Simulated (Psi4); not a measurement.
# SnH2OF (SMILES [OH][SnH][F]) at UPBEh-3c/def2-mSVP (density fitting, core potential)

Aim: the vertical electron affinity of SnH2OF at UPBEh-3c/def2-mSVP (density fitting, core potential), from 2 runs. 

Program for the calculation: Psi4 1.11.

3 further runs of the same task are left out: 1 that didn't finish, 2 set aside as unsound or not needed.

## (1) The system as given

SnH2OF has 5 atoms, charge 0, and is taken as a doublet. As SMILES, `[OH][SnH][F]`. The coordinates come from a PBE0-D4/def2-TZVP relaxation. This is one conformer, not always the lowest.

Bond lengths: O1–Sn2 1.962 Å, Sn2–F3 1.934 Å, O1–H4 0.962 Å, Sn2–H5 1.742 Å. Angles: O1–Sn2–F3 102.5°, O1–Sn2–H5 105.8°, F3–Sn2–H5 106.5°, Sn2–O1–H4 113.4°.

## (2) The energy at UPBEh-3c/def2-mSVP (density fitting, core potential)

input.dat reads:

```
memory 1600 mb

molecule mol {
  0 2
  O
  Sn 1 1.961557
  F 2 1.93412 1 102.48202
  H 1 0.961852 2 113.40607 3 -34.38693
  H 2 1.742247 3 106.50509 4 122.40792
  symmetry c1
  no_reorient
  no_com
}

set globals {
  reference uks
  scf_type  df
}

E, wfn = energy('pbeh-3c', return_wfn=True)
print_variables()
```

Launch:

```
$ psi4 input.dat output.dat -n 1
```

output.dat:

```text
[...]
    !!!  WARNING: ECP capability is in beta. Please check occupations closely.  !!!
[...]
  Running in c1 symmetry.
[...]
  Nuclear repulsion =  134.684400678984190
[...]
  Multiplicity = 2
[...]
  Nalpha       = 21
  Nbeta        = 20
[...]
    Number of basis functions: 60
[...]
   @DF-UKS iter   1:  -390.01427864786126   -1.78369e+00   1.29392e-02 DIIS/ADIIS
[...]
   @DF-UKS iter  10:  -390.24584973015072   -4.15661e-08   7.65767e-07 DIIS
[...]
   @S^2 Observed:                7.564544653E-01
[...]
    Orbital Energies [Eh]
    ---------------------
    Alpha Occupied:
       1A    -25.033314     2A    -19.494475     3A     -5.344221
       4A     -3.646804     5A     -3.644525     6A     -3.642788
       7A     -1.245287     8A     -1.164914     9A     -1.144999
      10A     -1.143192    11A     -1.141719    12A     -1.129015
      13A     -1.061343    14A     -0.596793    15A     -0.514497
      16A     -0.454633    17A     -0.443883    18A     -0.430444
      19A     -0.406037    20A     -0.378904    21A     -0.280836
    Alpha Virtual:
      22A      0.012567    23A      0.026352    24A      0.082287
      25A      0.161214    26A      0.197961    27A      0.239305
[...]
  @DF-UKS Final Energy:  -390.24584973015072
   => Energetics <=
    Nuclear Repulsion Energy =            134.6844006789841899
    One-Electron Energy =                -889.8950623975000553
    Two-Electron Energy =                 387.4184722204352624
    DFT Exchange-Correlation Energy =     -22.4641153511092604
    Empirical Dispersion Energy =           0.0104551190391943
    VV10 Nonlocal Energy =                  0.0000000000000000
    Total Energy =                       -390.2458497301507236
[...]
 Multipole Moments:
 ------------------------------------------------------------------------------------
     Multipole            Electronic (a.u.)      Nuclear  (a.u.)        Total (a.u.)
 ------------------------------------------------------------------------------------
 L = 1.  Multiply by 2.5417464519 to convert [e a0] to [Debye]
 Dipole X            :          1.8689786           -1.4786140            0.3903646
 Dipole Y            :         15.1211858          -14.5642278            0.5569581
 Dipole Z            :         13.7643425          -13.5761905            0.1881520
 Magnitude           :                                                    0.7056826
[...]
```

Wall time 5.4 s (1 thread of INTEL XEON PLATINUM 8581C at 2.10GHz (Emerald Rapids), shared host); peak memory 0.39 GiB.

## (3) The singlet anion, same level

run.py reads:

```python
import psi4

psi4.set_memory(1600000000)
psi4.set_num_threads(1)
psi4.set_output_file('psi4.out', False)

mol = psi4.geometry("""
-1 1
O     -1.29276164    -2.23101066     0.03930630
Sn     0.55822510     0.76269346     1.20205479
F     -0.09543117     3.17927523    -1.46094727
H     -2.82551850    -1.83114461    -0.85207751
H      3.74959458    -0.01908623     0.99305108
units bohr
symmetry c1
no_reorient
no_com
""")

options = {'reference': 'uks', 'scf_type': 'df'}
psi4.set_options(options)

e_tot, wfn = psi4.energy("pbeh-3c", molecule=mol, return_wfn=True)
print(f'pbeh-3c energy: {e_tot:.10f} Eh')
```

Launch:

```
$ python run.py
```

psi4.out:

```text
[...]
    !!!  WARNING: ECP capability is in beta. Please check occupations closely.  !!!
[...]
  Running in c1 symmetry.
[...]
  Nuclear repulsion =  134.684409602146701
[...]
  Multiplicity = 1
[...]
  Nalpha       = 21
  Nbeta        = 21
[...]
    Number of basis functions: 60
[...]
   @DF-UKS iter   1:  -390.04057896392123   -1.74826e+00   1.35244e-02 DIIS/ADIIS
[...]
   @DF-UKS iter   9:  -390.30623150871634   -1.48074e-08   2.60345e-07 DIIS
[...]
   @S^2 Observed:               -1.421085472E-14
[...]
    Orbital Energies [Eh]
    ---------------------
    Alpha Occupied:
       1A    -24.799698     2A    -19.255035     3A     -5.067469
       4A     -3.370242     5A     -3.368568     6A     -3.364580
       7A     -1.011278     8A     -0.901072     9A     -0.868760
      10A     -0.866039    11A     -0.864912    12A     -0.856931
      13A     -0.817016    14A     -0.354726    15A     -0.283225
      16A     -0.223963    17A     -0.218403    18A     -0.193282
      19A     -0.166535    20A     -0.149804    21A     -0.001469
    Alpha Virtual:
      22A      0.233848    23A      0.241301    24A      0.312942
      25A      0.362631    26A      0.397246    27A      0.468512
[...]
  @DF-UKS Final Energy:  -390.30623150871634
   => Energetics <=
    Nuclear Repulsion Energy =            134.6844096021467010
    One-Electron Energy =                -900.1203532656619473
    Two-Electron Energy =                 397.7731623134635583
    DFT Exchange-Correlation Energy =     -22.6539052802738858
    Empirical Dispersion Energy =           0.0104551216091916
    VV10 Nonlocal Energy =                  0.0000000000000000
    Total Energy =                       -390.3062315087163370
[...]
 Multipole Moments:
 ------------------------------------------------------------------------------------
     Multipole            Electronic (a.u.)      Nuclear  (a.u.)        Total (a.u.)
 ------------------------------------------------------------------------------------
 L = 1.  Multiply by 2.5417464519 to convert [e a0] to [Debye]
 Dipole X            :         -2.4572056            2.0040546           -0.4531510
 Dipole Y            :        -26.5010436           25.6944171           -0.8066265
 Dipole Z            :        -14.6484168           13.7521039           -0.8963129
 Magnitude           :                                                    1.2881650
[...]
```

Standard output:

```text
pbeh-3c energy: -390.3062315087 Eh
```

It took 5.1 s on 1 thread of INTEL XEON PLATINUM 8581C at 2.10GHz (Emerald Rapids), shared host; peak memory 0.38 GiB.

## (4) Outcome

Level: UPBEh-3c/def2-mSVP (density fitting, core potential).

| quantity | value |
| --- | --- |
| doublet SnH2OF: total energy | -390.24585 Eh |
| doublet SnH2OF: dipole moment | 1.79 D |
| doublet SnH2OF: HOMO energy (highest over α and β) | -7.64 eV |
| doublet SnH2OF: LUMO energy (lowest over α and β) | -3.21 eV |
| doublet SnH2OF: ⟨S²⟩ | 0.756 |
| singlet anion: total energy | -390.30623 Eh |
| singlet anion: HOMO energy | -0.04 eV |
| singlet anion: LUMO energy | 6.36 eV |
| singlet anion: HOMO–LUMO gap (to an unbound level, set by the basis) | 6.40 eV |
| vertical electron affinity (to the singlet anion) | 1.643 eV |

**Reading.** At fixed nuclei the extra electron is bound by 1.64 eV (38 kcal/mol).
